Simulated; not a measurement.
# CaAlPd: the cost of one run

Program: an electronic-structure code. Level of theory: DFT PBE, scalar-relativistic, plane waves, PAW. These are calculated values, not measurements.

### 1 The starting structure

The structure is tetragonal, space group P4/nmm (No. 129). Conventional cell: a = 4.099 Å, b = 4.099 Å, c = 7.715 Å, α = 90.00°, β = 90.00°, γ = 90.00°. Ca (site symmetry -4m2) is surrounded by 4 Pd at 2.72 Å and 4 Ca at 2.90 Å. Around Al (site symmetry 4mm) lie 5 Pd at 3.03 to 3.24 Å and 4 Ca at 3.38 Å. Around Pd (site symmetry 4mm) lie 4 Ca at 2.72 Å and 4 Al at 3.03 Å.

Structure file:

```
Ca Al Pd
1.0
     4.09896    0.00000    0.00000
     0.00000    4.09896    0.00000
     0.00000    0.00000    7.71468
Ca Al Pd
2 2 2
Direct
  0.00000 0.00000 0.00000
  0.50000 0.50000 0.00000
  0.50000 0.00000 0.65190
  0.00000 0.50000 0.34810
  0.50000 0.00000 0.23240
  0.00000 0.50000 0.76760
```

This is candidate A: TbTiSi type (P4/nmm, No. 129).

(A quick probe on a coarse mesh, which set the mesh and smearing, is not shown.)

### 3 Rough relaxation on the coarse mesh (candidate A)

The input, input.yaml:

```yaml
crystal:
  lattice:
    - [4.0989576078, 0.0, 0.0]
    - [0.0, 4.0989576078, 0.0]
    - [0.0, 0.0, 7.714678265]
  atoms:
    - { symbol: Ca, position: [0.0, 0.0, 0.0] }
    - { symbol: Ca, position: [0.5, 0.5, 0.0] }
    - { symbol: Al, position: [0.5, 0.0, 0.6519] }
    - { symbol: Al, position: [0.0, 0.5, 0.3481] }
    - { symbol: Pd, position: [0.5, 0.0, 0.2324] }
    - { symbol: Pd, position: [0.0, 0.5, 0.7676] }
basis:
  ecutwfc: 420
kpoints:
  mp_grid: { grid: [4, 4, 2] }
hamiltonian:
  xc: pbe
scf:
  occupations: { method: gaussian, width: 0.1 }
  lower_state_search: "off"
output:
  forces: true
  stress: true
  eigenvalues: true
relax:
  adjacent_minimum: "off"
  f_tol: 0.04
  max_steps: 70
  cell: { stress_tol: 0.4 }
```

Command:

```sh
> dft run input.yaml --threads 1 --pin off --max-ram 2560MiB --backend cpu --events-out ev --progress --plain --runs-dir out
```

Q: Estimate wall time and peak memory on 1 thread of Arm Neoverse V1, shared host.

About 34 s, with a peak of 0.39 GiB.
